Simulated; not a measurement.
**LiAl7: one candidate of a structure search**

Where does this trial cell of LiAl7 go when cell and atoms are let free?

Computed with an electronic-structure code (DFT PBE, scalar-relativistic, plane waves, PAW, unless a step's input says otherwise).

## 1. The starting structure

The structure is cubic, space group F-43m (No. 216). Conventional cell: a = 8.197 Å, b = 8.197 Å, c = 8.197 Å, α = 90.00°, β = 90.00°, γ = 90.00°. Li (site symmetry -43m) has 12 Al at 2.90 Å as nearest neighbours. Al (site symmetry 2mm) is surrounded by 1 Al at 2.06 Å. Al (site symmetry -43m) has 6 Al at 2.06 Å as nearest neighbours.

As a file:

```cif
data_structure
_symmetry_space_group_name_H-M 'P 1'
_symmetry_Int_Tables_number 1
_cell_length_a 5.7959
_cell_length_b 5.7959
_cell_length_c 5.7959
_cell_angle_alpha 60.000
_cell_angle_beta 60.000
_cell_angle_gamma 60.000
_cell_volume 137.67
loop_
_atom_site_label
_atom_site_type_symbol
_atom_site_fract_x
_atom_site_fract_y
_atom_site_fract_z
_atom_site_occupancy
Li1 Li 0.00000 0.00000 0.00000 1
Al1 Al 0.99906 0.50094 0.50094 1
Al2 Al 0.50094 0.99906 0.99906 1
Al3 Al 0.50094 0.99906 0.50094 1
Al4 Al 0.99906 0.50094 0.99906 1
Al5 Al 0.50094 0.50094 0.99906 1
Al6 Al 0.99906 0.99906 0.50094 1
Al7 Al 0.25000 0.25000 0.25000 1
```

Recipe of the guess: random cell by space group and Wyckoff sites (F-43m, No. 216). Lengths come from tabulated atomic sizes and are only a guess.

## 2. Probe: one point on a coarse mesh

input.yaml reads:

```yaml
crystal:
  lattice:
    - [0.0, 4.09831002, 4.09831002]
    - [4.09831002, 0.0, 4.09831002]
    - [4.09831002, 4.09831002, 0.0]
  atoms:
    - { symbol: Li, position: [0.0, 0.0, 0.0] }
    - { symbol: Al, position: [0.99906036, 0.50093964, 0.50093964] }
    - { symbol: Al, position: [0.50093964, 0.99906036, 0.99906036] }
    - { symbol: Al, position: [0.50093964, 0.99906036, 0.50093964] }
    - { symbol: Al, position: [0.99906036, 0.50093964, 0.99906036] }
    - { symbol: Al, position: [0.50093964, 0.50093964, 0.99906036] }
    - { symbol: Al, position: [0.99906036, 0.99906036, 0.50093964] }
    - { symbol: Al, position: [0.25, 0.25, 0.25] }
basis:
  ecutwfc: 420
kpoints:
  mp_grid: { grid: [4, 4, 4] }
hamiltonian:
  xc: pbe
scf:
  occupations: { method: gaussian, width: 0.1 }
  lower_state_search: "off"
output:
  forces: true
  stress: true
  eigenvalues: true
```

Started as:

```sh
dft run input.yaml --threads 1 --pin off --max-ram 2048MiB --backend cpu --events-out ev --progress --plain --runs-dir out
```

The program printed, shortened:

```text
[...]
SCF converged after 7 iterations
Free energy (F): -3957.411509 eV
[...]
E sigma→0 (E₀):  -3957.387366 eV
Entropy (-TS):   -0.048284 eV (-6.036 meV/atom)
Fermi energy:    6.693877 eV
[...]
--- Forces (eV/Å), atoms counted from 1 ---
  atom   1  Li    -0.00000000     0.00000000     0.00000000
  atom   2  Al     6.19486670    -0.00000000    -0.00000000
  atom   3  Al    -6.19486670    -0.00000000    -0.00000000
  atom   4  Al     0.00000000     6.19486670     0.00000000
  atom   5  Al     0.00000000    -6.19486670     0.00000000
  atom   6  Al     0.00000000     0.00000000     6.19486670
  atom   7  Al     0.00000000    -0.00000000    -6.19486670
  atom   8  Al    -0.00000000    -0.00000000     0.00000000
[...]
--- Stress (GPa, compression-positive) ---
       25.100264      -0.000000      -0.000000
       -0.000000      25.100264       0.000000
       -0.000000       0.000000      25.100264
  P = ⅓ Tr σ = 25.1003 GPa (251.003 kbar)
--- Band table (eV; the first three rows and the last of 8) ---
  k-point 0: bands = ["-39.7616", "-4.5329", "0.4150", "0.9835", "0.9835", "0.9835", "3.2941", "3.2941", "3.2941", "4.3218", "4.3218", "4.3218", "5.1835", "5.1835", "7.0661", "7.8752", "11.5471", "11.5471", "11.5471", "12.2291"]
[...]
```

It took 1.9 s on 1 thread of Arm Neoverse V2, shared host; peak memory 0.3 GiB.

From the probe: pressure 25.1 GPa, largest force 6.19 eV/Å, gap on this mesh none (metal). A cheap, loose relaxation comes first.

## 3. Coarse relaxation

Changes to input.yaml since step 2:

```diff
@@ -27 +27,6 @@
   eigenvalues: true
+relax:
+  adjacent_minimum: "off"
+  f_tol: 0.04
+  max_steps: 70
+  cell: { stress_tol: 0.4 }
```

Started as:

```sh
dft run input.yaml --threads 1 --pin off --max-ram 2048MiB --backend cpu --events-out ev --progress --plain --runs-dir out
```

The program printed:

```text
Warning: RAYON_NUM_THREADS=1 ignored (pool sized by the plan → 1); use --threads N
Engine: dft, aarch64-unknown-linux-gnu
Pseudopotentials: kind: paw
Pseudopotential: Li, paw, valence charge 3, recommended cutoff 420 eV (normal), Li.paw
Pseudopotential: Al, paw, valence charge 3, recommended cutoff 420 eV (normal), Al.paw
Functional definition: PBE
  parameter kappa = 0.804
  parameter beta = 0.06672455060314922
  exchange = pbe_x(kappa = kappa, mu = beta*pi^2/3)
  correlation = pbe_c(beta = beta)
Crystal: 8 atoms, lattice volume = 137.672 Å³
Basis set: ecut = 420 eV, 2733 PW (Γ), exchange–correlation on 80×80×80 points (8 copies of the dense FFT grid, shifted against one another)
Bands: 20, of which v1, the nominal top of the filled ones, is band 12 counted from 1 (11 counted from 0)
Symmetry: 24 space group operations
Space group: F-43m (ITA 216), of the structure as read, at distance tolerance 5.2e-5 Å
k-points: 8 of 64 (time reversal used)
Non-local potential: Li, projectors of the file, l = 0: 3, l = 1: 2, l = 2: 1
Non-local potential: Al, projectors of the file, l = 0: 2, l = 1: 2, l = 2: 1
PAW form: soft (Blöchl's): semilocal exchange-correlation on the pseudo side does not see the compensation charge
PAW one-centre angular grid: Li, 110 points (default); XC on 64 Gauss nodes
PAW one-centre angular grid: Al, 110 points (default); XC on 64 Gauss nodes
Initial density: superposition of atomic densities (neutral atoms: chi_scale 0, normalization atom), corrected by the library's trained network
Initial wavefunctions: pseudopotential atomic-orbital guess
Functional: x = pbe(κ = 0.804, μ = 0.2195149727645171), c = pbe(β = 0.06672455060314922)
SCF iter   1: F=—  HF=-3957.417133 eV  |F-HF|=—  |Δ(HF+E_count)|=         —  Δρ=4.00e-3  dr2=3.95e-2  ethr=1.77e-3  ⟨swp⟩=10.0  Hψ=1118  notcnv=0
preconditioner: auto → Kerker (q_TF=auto, 2.039 Å⁻¹)  [metal: Δε(μ)=0.018 eV  Ē_g=6.736 eV  σ=0.100 eV  W_gap=0.10  n_scr=14 (ndim 8)  ℏωp=14.8 eV  f_vac=0.000  D(μ)=9.59/eV (n_scr^D=112)]
SCF iter   2: F=—  HF=-3957.413030 eV  |F-HF|=—  |Δ(HF+E_count)|=   4.10e-3  Δρ=2.36e-3  dr2=1.05e-2  ethr=1.65e-4  ⟨swp⟩=1.4  Hψ=227  notcnv=0
SCF iter   3: F=—  HF=-3957.411512 eV  |F-HF|=—  |Δ(HF+E_count)|=   1.52e-3  Δρ=4.70e-4  dr2=4.17e-4  ethr=4.37e-5  ⟨swp⟩=2.4  Hψ=250  notcnv=0
SCF iter   4: F=—  HF=-3957.411467 eV  |F-HF|=—  |Δ(HF+E_count)|=   4.52e-5  Δρ=9.02e-5  dr2=1.46e-5  ethr=1.74e-6  ⟨swp⟩=2.0  Hψ=244  notcnv=0
SCF iter   5: F=—  HF=-3957.411508 eV  |F-HF|=—  |Δ(HF+E_count)|=   4.13e-5  Δρ=2.11e-5  dr2=1.01e-6  ethr=6.08e-8  ⟨swp⟩=2.2  Hψ=248  notcnv=0
SCF iter   6: F=—  HF=-3957.411508 eV  |F-HF|=—  |Δ(HF+E_count)|=   1.80e-7  Δρ=5.67e-6  dr2=1.17e-7  ethr=4.17e-10  ⟨swp⟩=9.9  Hψ=846  notcnv=0
SCF iter   7: F=-3957.411509 eV  HF=-3957.411509 eV  |F-HF|=5.02e-9  |Δ(HF+E_count)|=   6.57e-8  Δρ=1.47e-6  dr2=6.79e-9  ethr=4.17e-10  ⟨swp⟩=4.2  Hψ=508  notcnv=0
SCF 1 converged in 7 iterations: F = -3957.411509 eV  dr2 = 6.79e-9
relax step   1: F+E_penalty+E_count = -3957.41150852 eV  Δ(F+E_penalty+E_count) = +0.000e0 eV  max|allowed force component| = 6.195e0 eV/Å  Δτ_max = 0.0000 Å  P = +25.100 GPa  Ω = 137.672 Å³  (7 SCF iters, dr2 threshold 1.00e-7 eV, accepted)
Crystal: 8 atoms, lattice volume = 146.703 Å³
Basis set: ecut = 420 eV, 2837 PW (Γ), exchange–correlation on 80×80×80 points (8 copies of the dense FFT grid, shifted against one another)
Initial density: handed on by an earlier stage of this run
Initial wavefunctions: those handed on with the density
SCF iter   1: F=—  HF=-3963.877822 eV  |F-HF|=—  |Δ(HF+E_count)|=         —  Δρ=2.34e-2  dr2=3.33e0  ethr=3.10e-3  ⟨swp⟩=9.0  Hψ=1026  notcnv=0
preconditioner: auto → Kerker (q_TF=auto, 2.018 Å⁻¹)  [metal: Δε(μ)=0.034 eV  Ē_g=6.504 eV  σ=0.100 eV  W_gap=0.19  n_scr=14 (ndim 8)  ℏωp=14.4 eV  f_vac=0.000  D(μ)=7.49/eV (n_scr^D=64)]
SCF iter   2: F=—  HF=-3963.205840 eV  |F-HF|=—  |Δ(HF+E_count)|=   6.72e-1  Δρ=1.20e-2  dr2=8.33e-1  ethr=3.10e-3  ⟨swp⟩=2.5  Hψ=307  notcnv=0  defer=16
SCF iter   3: F=—  HF=-3962.998270 eV  |F-HF|=—  |Δ(HF+E_count)|=   2.08e-1  Δρ=1.99e-3  dr2=7.64e-3  ethr=3.10e-3  ⟨swp⟩=2.2  Hψ=254  notcnv=0  defer=16
SCF iter   4: F=—  HF=-3962.998023 eV  |F-HF|=—  |Δ(HF+E_count)|=   2.47e-4  Δρ=3.85e-4  dr2=3.92e-4  ethr=3.18e-5  ⟨swp⟩=2.8  Hψ=228  notcnv=0  defer=16
SCF iter   5: F=—  HF=-3962.998133 eV  |F-HF|=—  |Δ(HF+E_count)|=   1.10e-4  Δρ=1.06e-4  dr2=5.21e-5  ethr=1.63e-6  ⟨swp⟩=2.4  Hψ=218  notcnv=0  defer=16
SCF iter   6: F=—  HF=-3962.998163 eV  |F-HF|=—  |Δ(HF+E_count)|=   3.02e-5  Δρ=4.70e-5  dr2=9.18e-6  ethr=2.17e-7  ⟨swp⟩=2.1  Hψ=187  notcnv=0  defer=16
SCF iter   7: F=-3962.998169 eV  HF=-3962.998168 eV  |F-HF|=3.83e-8  |Δ(HF+E_count)|=   5.46e-6  Δρ=8.64e-6  dr2=2.32e-7  ethr=3.33e-9  ⟨swp⟩=10.8  Hψ=1025  notcnv=0
SCF 2 converged in 7 iterations: F = -3962.998169 eV  dr2 = 2.32e-7
relax step   2: F+E_penalty+E_count = -3962.99816852 eV  Δ(F+E_penalty+E_count) = -5.587e0 eV  max|allowed force component| = 1.636e0 eV/Å  Δτ_max = 0.1968 Å  P = +12.687 GPa  Ω = 146.703 Å³  energy of the carried Pulay correction = -2.881e-3 eV  (7 SCF iters, dr2 threshold 8.00e-7 eV, accepted)
Crystal: 8 atoms, lattice volume = 165.805 Å³
Basis set: ecut = 420 eV, 3287 PW (Γ), exchange–correlation on 80×80×80 points (8 copies of the dense FFT grid, shifted against one another)
iter 1 solved again at ethr=8.67e-4 eV; its pass at ethr=3.10e-3 eV (dr2=2.08e-1 eV) is discarded
SCF iter   1: F=—  HF=-3964.329497 eV  |F-HF|=—  |Δ(HF+E_count)|=         —  Δρ=6.38e-3  dr2=2.10e-1  ethr=8.67e-4  ⟨swp⟩=1.2  Hψ=1137  notcnv=0
preconditioner: auto → Kerker (q_TF=auto, 1.977 Å⁻¹)  [metal: Δε(μ)=0.056 eV  Ē_g=6.096 eV  σ=0.100 eV  W_gap=0.29  n_scr=14 (ndim 8)  ℏωp=13.5 eV  f_vac=0.000  D(μ)=5.48/eV (n_scr^D=50)]
SCF iter   2: F=—  HF=-3964.277227 eV  |F-HF|=—  |Δ(HF+E_count)|=   5.23e-2  Δρ=3.56e-3  dr2=6.37e-2  ethr=8.67e-4  ⟨swp⟩=1.8  Hψ=166  notcnv=0
SCF iter   3: F=—  HF=-3964.259308 eV  |F-HF|=—  |Δ(HF+E_count)|=   1.79e-2  Δρ=6.88e-4  dr2=2.26e-3  ethr=2.65e-4  ⟨swp⟩=2.4  Hψ=247  notcnv=0
SCF iter   4: F=—  HF=-3964.259407 eV  |F-HF|=—  |Δ(HF+E_count)|=   9.96e-5  Δρ=2.20e-4  dr2=3.35e-4  ethr=9.40e-6  ⟨swp⟩=2.9  Hψ=277  notcnv=0
SCF iter   5: F=—  HF=-3964.259463 eV  |F-HF|=—  |Δ(HF+E_count)|=   5.56e-5  Δρ=1.02e-4  dr2=4.70e-5  ethr=1.40e-6  ⟨swp⟩=2.5  Hψ=263  notcnv=0
SCF iter   6: F=—  HF=-3964.259499 eV  |F-HF|=—  |Δ(HF+E_count)|=   3.58e-5  Δρ=2.35e-5  dr2=2.09e-6  ethr=1.96e-7  ⟨swp⟩=2.0  Hψ=253  notcnv=0
SCF iter   7: F=-3964.259502 eV  HF=-3964.259502 eV  |F-HF|=1.17e-7  |Δ(HF+E_count)|=   3.51e-6  Δρ=5.95e-6  dr2=1.18e-7  ethr=3.33e-9  ⟨swp⟩=8.9  Hψ=925  notcnv=0
the search or the solves at the SCF's close seem to have found levels that the self-consistency loop had missed (the run counts 1). By its estimate they hold under 1e-12 electrons; where the run keeps them, the occupations were computed again with them
SCF 3 converged in 7 iterations: F = -3964.259502 eV  dr2 = 1.18e-7
relax step   3: F+E_penalty+E_count = -3964.25950239 eV  Δ(F+E_penalty+E_count) = -1.261e0 eV  max|allowed force component| = 6.468e-1 eV/Å  Δτ_max = 0.0517 Å  P = +3.529 GPa  Ω = 165.805 Å³  energy of the carried Pulay correction = -8.413e-3 eV  (7 SCF iters, dr2 threshold 8.00e-7 eV, accepted)
Crystal: 8 atoms, lattice volume = 174.825 Å³
Basis set: ecut = 420 eV, 3479 PW (Γ), exchange–correlation on 80×80×80 points (8 copies of the dense FFT grid, shifted against one another)
iter 1 solved again at ethr=1.41e-3 eV; its pass at ethr=3.10e-3 eV (dr2=3.39e-1 eV) is discarded
SCF iter   1: F=—  HF=-3964.449585 eV  |F-HF|=—  |Δ(HF+E_count)|=         —  Δρ=6.80e-3  dr2=3.46e-1  ethr=1.41e-3  ⟨swp⟩=1.4  Hψ=1147  notcnv=0
preconditioner: auto → Kerker (q_TF=auto, 1.960 Å⁻¹)  [metal: Δε(μ)=0.041 eV  Ē_g=6.013 eV  σ=0.100 eV  W_gap=0.22  n_scr=14 (ndim 8)  ℏωp=13.2 eV  f_vac=0.000  D(μ)=8.22/eV (n_scr^D=64)]
SCF iter   2: F=—  HF=-3964.381905 eV  |F-HF|=—  |Δ(HF+E_count)|=   6.77e-2  Δρ=3.42e-3  dr2=8.53e-2  ethr=1.41e-3  ⟨swp⟩=1.6  Hψ=170  notcnv=0
SCF iter   3: F=—  HF=-3964.363361 eV  |F-HF|=—  |Δ(HF+E_count)|=   1.85e-2  Δρ=4.92e-4  dr2=8.06e-4  ethr=3.56e-4  ⟨swp⟩=2.2  Hψ=265  notcnv=0
SCF iter   4: F=—  HF=-3964.363187 eV  |F-HF|=—  |Δ(HF+E_count)|=   1.74e-4  Δρ=1.25e-4  dr2=1.21e-4  ethr=3.36e-6  ⟨swp⟩=2.8  Hψ=299  notcnv=0
SCF iter   5: F=—  HF=-3964.363374 eV  |F-HF|=—  |Δ(HF+E_count)|=   1.87e-4  Δρ=4.66e-5  dr2=1.32e-5  ethr=5.05e-7  ⟨swp⟩=2.4  Hψ=250  notcnv=0
SCF iter   6: F=—  HF=-3964.363377 eV  |F-HF|=—  |Δ(HF+E_count)|=   3.53e-6  Δρ=1.69e-5  dr2=1.85e-6  ethr=5.51e-8  ⟨swp⟩=2.1  Hψ=255  notcnv=0
SCF iter   7: F=-3964.363379 eV  HF=-3964.363379 eV  |F-HF|=1.40e-7  |Δ(HF+E_count)|=   1.56e-6  Δρ=6.05e-6  dr2=1.87e-7  ethr=3.33e-9  ⟨swp⟩=7.8  Hψ=835  notcnv=0
SCF 4 converged in 7 iterations: F = -3964.363379 eV  dr2 = 1.87e-7
relax step   4: F+E_penalty+E_count = -3964.36337881 eV  Δ(F+E_penalty+E_count) = -1.039e-1 eV  max|allowed force component| = 7.838e-1 eV/Å  Δτ_max = 0.0847 Å  P = +2.054 GPa  Ω = 174.825 Å³  energy of the carried Pulay correction = -1.079e-2 eV  (7 SCF iters, dr2 threshold 8.00e-7 eV, accepted)
Crystal: 8 atoms, lattice volume = 178.880 Å³
iter 1 solved again at ethr=4.12e-4 eV; its pass at ethr=3.10e-3 eV (dr2=9.88e-2 eV) is discarded
SCF iter   1: F=—  HF=-3964.507445 eV  |F-HF|=—  |Δ(HF+E_count)|=         —  Δρ=3.47e-3  dr2=9.59e-2  ethr=4.12e-4  ⟨swp⟩=1.1  Hψ=1127  notcnv=0
preconditioner: auto → Kerker (q_TF=auto, 1.952 Å⁻¹)  [metal: Δε(μ)=0.031 eV  Ē_g=5.875 eV  σ=0.100 eV  W_gap=0.17  n_scr=14 (ndim 8)  ℏωp=13.0 eV  f_vac=0.000  D(μ)=4.83/eV (n_scr^D=26)]
SCF iter   2: F=—  HF=-3964.487903 eV  |F-HF|=—  |Δ(HF+E_count)|=   1.95e-2  Δρ=1.84e-3  dr2=2.69e-2  ethr=4.00e-4  ⟨swp⟩=1.1  Hψ=161  notcnv=0
SCF iter   3: F=—  HF=-3964.481189 eV  |F-HF|=—  |Δ(HF+E_count)|=   6.71e-3  Δρ=2.29e-4  dr2=2.30e-4  ethr=1.12e-4  ⟨swp⟩=2.0  Hψ=220  notcnv=0
SCF iter   4: F=—  HF=-3964.481436 eV  |F-HF|=—  |Δ(HF+E_count)|=   2.47e-4  Δρ=8.83e-5  dr2=5.10e-5  ethr=9.57e-7  ⟨swp⟩=2.8  Hψ=266  notcnv=0
SCF iter   5: F=—  HF=-3964.481457 eV  |F-HF|=—  |Δ(HF+E_count)|=   2.09e-5  Δρ=3.07e-5  dr2=5.62e-6  ethr=2.13e-7  ⟨swp⟩=2.5  Hψ=248  notcnv=0
SCF iter   6: F=-3964.481463 eV  HF=-3964.481462 eV  |F-HF|=5.60e-7  |Δ(HF+E_count)|=   5.67e-6  Δρ=1.17e-5  dr2=6.60e-7  ethr=3.33e-9  ⟨swp⟩=7.4  Hψ=825  notcnv=0
SCF 5 converged in 6 iterations: F = -3964.481463 eV  dr2 = 6.60e-7
relax step   5: F+E_penalty+E_count = -3964.48146294 eV  Δ(F+E_penalty+E_count) = -1.181e-1 eV  max|allowed force component| = 5.511e-3 eV/Å  Δτ_max = 0.0377 Å  P = +0.005 GPa  Ω = 178.880 Å³  energy of the carried Pulay correction = -1.182e-2 eV  (6 SCF iters, dr2 threshold 8.00e-7 eV, accepted)
Basis set: ecut = 420 eV, 3479 PW (Γ), exchange–correlation on 90×90×90 points (8 copies of the dense FFT grid, shifted against one another)
Initial wavefunctions: pseudopotential atomic-orbital guess (no wavefunctions were taken with the density)
iter 1 solved again at ethr=8.11e-7 eV; its pass at ethr=3.10e-3 eV (dr2=1.95e-4 eV) is discarded
SCF iter   1: F=—  HF=-3964.519042 eV  |F-HF|=—  |Δ(HF+E_count)|=         —  Δρ=3.56e-4  dr2=2.09e-5  ethr=8.11e-7  ⟨swp⟩=2.9  Hψ=1417  notcnv=0
preconditioner: auto → Kerker (q_TF=auto, 1.952 Å⁻¹)  [metal: Δε(μ)=0.010 eV  Ē_g=5.887 eV  σ=0.100 eV  W_gap=0.06  n_scr=14 (ndim 8)  ℏωp=13.0 eV  f_vac=0.000  D(μ)=5.01/eV (n_scr^D=26)]
SCF iter   2: F=—  HF=-3964.520071 eV  |F-HF|=—  |Δ(HF+E_count)|=   1.03e-3  Δρ=1.85e-4  dr2=6.42e-6  ethr=8.70e-8  ⟨swp⟩=2.1  Hψ=244  notcnv=0
SCF iter   3: F=—  HF=-3964.520421 eV  |F-HF|=—  |Δ(HF+E_count)|=   3.50e-4  Δρ=7.06e-6  dr2=2.20e-7  ethr=2.68e-8  ⟨swp⟩=2.0  Hψ=262  notcnv=0
SCF iter   4: F=—  HF=-3964.520429 eV  |F-HF|=—  |Δ(HF+E_count)|=   7.83e-6  Δρ=2.15e-6  dr2=1.82e-8  ethr=9.18e-10  ⟨swp⟩=2.2  Hψ=237  notcnv=0
SCF iter   5: F=-3964.520429 eV  HF=-3964.520429 eV  |F-HF|=3.14e-9  |Δ(HF+E_count)|=   1.96e-8  Δρ=8.08e-7  dr2=4.01e-9  ethr=2.13e-11  ⟨swp⟩=6.8  Hψ=652  notcnv=0
SCF 6 converged in 5 iterations: F = -3964.520429 eV  dr2 = 4.01e-9
relax step   6: F+E_penalty+E_count = -3964.52042900 eV  Δ(F+E_penalty+E_count) = -3.897e-2 eV  max|allowed force component| = 7.265e-3 eV/Å  Δτ_max = 0.0000 Å  P = +0.236 GPa  Ω = 178.880 Å³  stress off target by 2.36e-1 GPa  SCF on the basis re-selected at this cell (its energy is not comparable with the rows above)  (5 SCF iters)
basis re-selected at this cell: Δ(F+E_penalty+E_count) = -3.897e-2 eV, ΔP = +0.231 GPa vs the last step (what re-selecting the basis moved, of the pressure what is left beyond the Pulay correction that the steps carried, after the strain that the cell walked since its last selection, with what the two solves' SCF thresholds leave and, on support functions, any second-order correction that the steps lacked; it is no measure of the basis error at this ecutwfc). The dense FFT grid was sized anew with the basis: this SCF ran on 45×45×45 points, the steps before it on 40×40×40, so part of this shift can come from that change (see relax.cell in the input reference). This SCF's stress stands 2.36e-1 GPa from its target on what of the cell is left free (relax.cell.stress_tol is 4.00e-1 GPa) and its largest allowed force component is 7.26e-3 eV/Å (relax.f_tol is 4.00e-2 eV/Å): within both
SCF converged after 5 iterations
Free energy (F): -3964.520429 eV
Harris-Foulkes:  -3964.520429 eV  (|F-HF|=3.14e-9)
Internal energy: -3964.495367 eV  (E = F + TS)
E sigma→0 (E₀):  -3964.507898 eV
Entropy (-TS):   -0.025062 eV (-3.133 meV/atom)
Fermi energy:    4.142459 eV
--- Per-component energies (eV) ---
  E_band       = -74.095083
  E_kinetic    = 169.012157
  E_local      = -174.581813  (includes V_loc(G=0)·N_el)
  E_nonlocal   = 42.569012
  E_hartree    = 67.018458
  E_xc         = -281.072282
  E_vxc        = -206.024589  (∫ρ·V_xc dr)
  E_paw        = -3293.162118  (= ΣΔE_a)
  E_vpaw       = -39.107309  (= ΣTr[D̂ρ^β])
  E_aug_tail   = -0.000003  (compensation charges beyond the density's cutoff)
  E_ewald      = -494.278779
  E_smearing   = -0.025062  (= −TS)
  E_closure    = 0.000000  (closes the sum)
  Σ components = -3964.520429   (vs F -3964.520429, Δ=0.00e0)
--- Forces (eV/Å), atoms counted from 1 ---
  atom   1  Li     0.00000000     0.00000000     0.00000000
  atom   2  Al    -0.00726498     0.00000000    -0.00000000
  atom   3  Al     0.00726498    -0.00000000    -0.00000000
  atom   4  Al     0.00000000    -0.00726498     0.00000000
  atom   5  Al    -0.00000000     0.00726498     0.00000000
  atom   6  Al     0.00000000    -0.00000000    -0.00726498
  atom   7  Al    -0.00000000    -0.00000000     0.00726498
  atom   8  Al    -0.00000000    -0.00000000    -0.00000000
  max |Σ_I F_I| component: 2.83e-17 eV/Å
--- Stress (GPa, compression-positive) ---
        0.236460      -0.000000      -0.000000
       -0.000000       0.236460      -0.000000
       -0.000000      -0.000000       0.236460
  P = ⅓ Tr σ = 0.2365 GPa (2.365 kbar)
--- Band table (eV; the first three rows and the last of 8) ---
  k-point 0: bands = ["-42.4543", "-4.9987", "-1.6091", "-0.3563", "-0.3563", "-0.3563", "1.8152", "1.8152", "1.8152", "2.3355", "2.3355", "2.3355", "2.7747", "2.7747", "4.3039", "6.1331", "9.0033", "9.0033", "9.0033", "9.3834"]
  k-point 1: bands = ["-42.4543", "-4.7298", "-2.5254", "-0.3520", "-0.3520", "0.0350", "0.9806", "0.9806", "1.3888", "2.6867", "2.6867", "2.9652", "4.3925", "4.3925", "5.4017", "6.7183", "6.7183", "6.9050", "7.4062", "9.2536"]
  k-point 2: bands = ["-42.4543", "-4.1943", "-3.4677", "-0.2670", "-0.2670", "0.4076", "0.4076", "0.4374", "0.7652", "3.7704", "3.7704", "4.1411", "4.9465", "4.9465", "5.6277", "6.1909", "6.1909", "7.2961", "7.5772", "7.5772"]
  k-point 7: bands = ["-42.4543", "-4.0030", "-3.1419", "-1.6615", "-1.5494", "0.1255", "0.6811", "2.7963", "2.8118", "3.1618", "3.2199", "4.0468", "4.4741", "4.7479", "6.3539", "6.5977", "6.6683", "7.0879", "7.5662", "7.5773"]
--- Relaxed structure (5 steps of the walk, 5 accepted, 1 SCFs on fresh bases) ---
  F+E_penalty+E_count = -3964.52042900 eV   max|allowed force component| = 7.265e-3 eV/Å   (the final SCF, on the basis selected at the relaxed cell)
  cell:  # Å, volume = 178.8800 Å³
    - [2.2515800628842254e-32, 4.472090492454575, 4.472090492454575]
    - [4.472090492454575, 1.262725458690071e-32, 4.472090492454575]
    - [4.472090492454575, 4.472090492454575, 1.178015196927343e-32]
  atoms:
    - { symbol: Li, position: [-7.407360761251973e-19, 1.0581943944644759e-19, -1.0581943944646261e-19] }
    - { symbol: Al, position: [0.9630094111677323, 0.5369905888322677, 0.5369905888322677] }
    - { symbol: Al, position: [0.5369905888322675, 0.9630094111677325, 0.9630094111677325] }
    - { symbol: Al, position: [0.5369905888322677, 0.9630094111677323, 0.5369905888322677] }
    - { symbol: Al, position: [0.9630094111677325, 0.5369905888322675, 0.9630094111677325] }
    - { symbol: Al, position: [0.5369905888322677, 0.5369905888322677, 0.9630094111677323] }
    - { symbol: Al, position: [0.9630094111677325, 0.9630094111677325, 0.5369905888322675] }
    - { symbol: Al, position: [0.25, 0.25, 0.25] }
```

Wall time 13 s (1 thread of Arm Neoverse V2, shared host); peak memory 0.35 GiB.

Step by step:

| step | energy from step 1 (eV/cell) | largest force component (eV/Å) | pressure (GPa) | volume (Å³) |
| --- | --- | --- | --- | --- |
| 1 | 0.0000 | 6.1949 | 25.10 | 137.67 |
| 2 | -5.5867 | 1.6363 | 12.69 | 146.70 |
| 3 | -6.8480 | 0.6468 | 3.53 | 165.81 |
| 4 | -6.9519 | 0.7838 | 2.05 | 174.82 |
| 5 | -7.0700 | 0.0055 | 0.01 | 178.88 |
| 6 | -7.1089 | 0.0073 | 0.24 | 178.88 |

Step 1 is the start. Step 6 repeats the geometry before it on a plane-wave basis chosen anew for that cell, so its energy need not be comparable with the rows above.

Lengths and angles in the start's conventional setting:

|  | before | after | change |
| --- | --- | --- | --- |
| a (Å) | 8.197 | 8.944 | +9.1 % |
| b (Å) | 8.197 | 8.944 | +9.1 % |
| c (Å) | 8.197 | 8.944 | +9.1 % |
| volume (Å³/atom) | 17.21 | 22.36 | +29.9 % |
| shortest distance (Å) | 2.057 | 2.567 | +24.8 % |
| space group (0.01 Å) | F-43m | F-43m | same |

Forces and stress were held to the start's 24 operations: a distortion of lower symmetry was not tested.

(Part 1 of 2 ends here.)
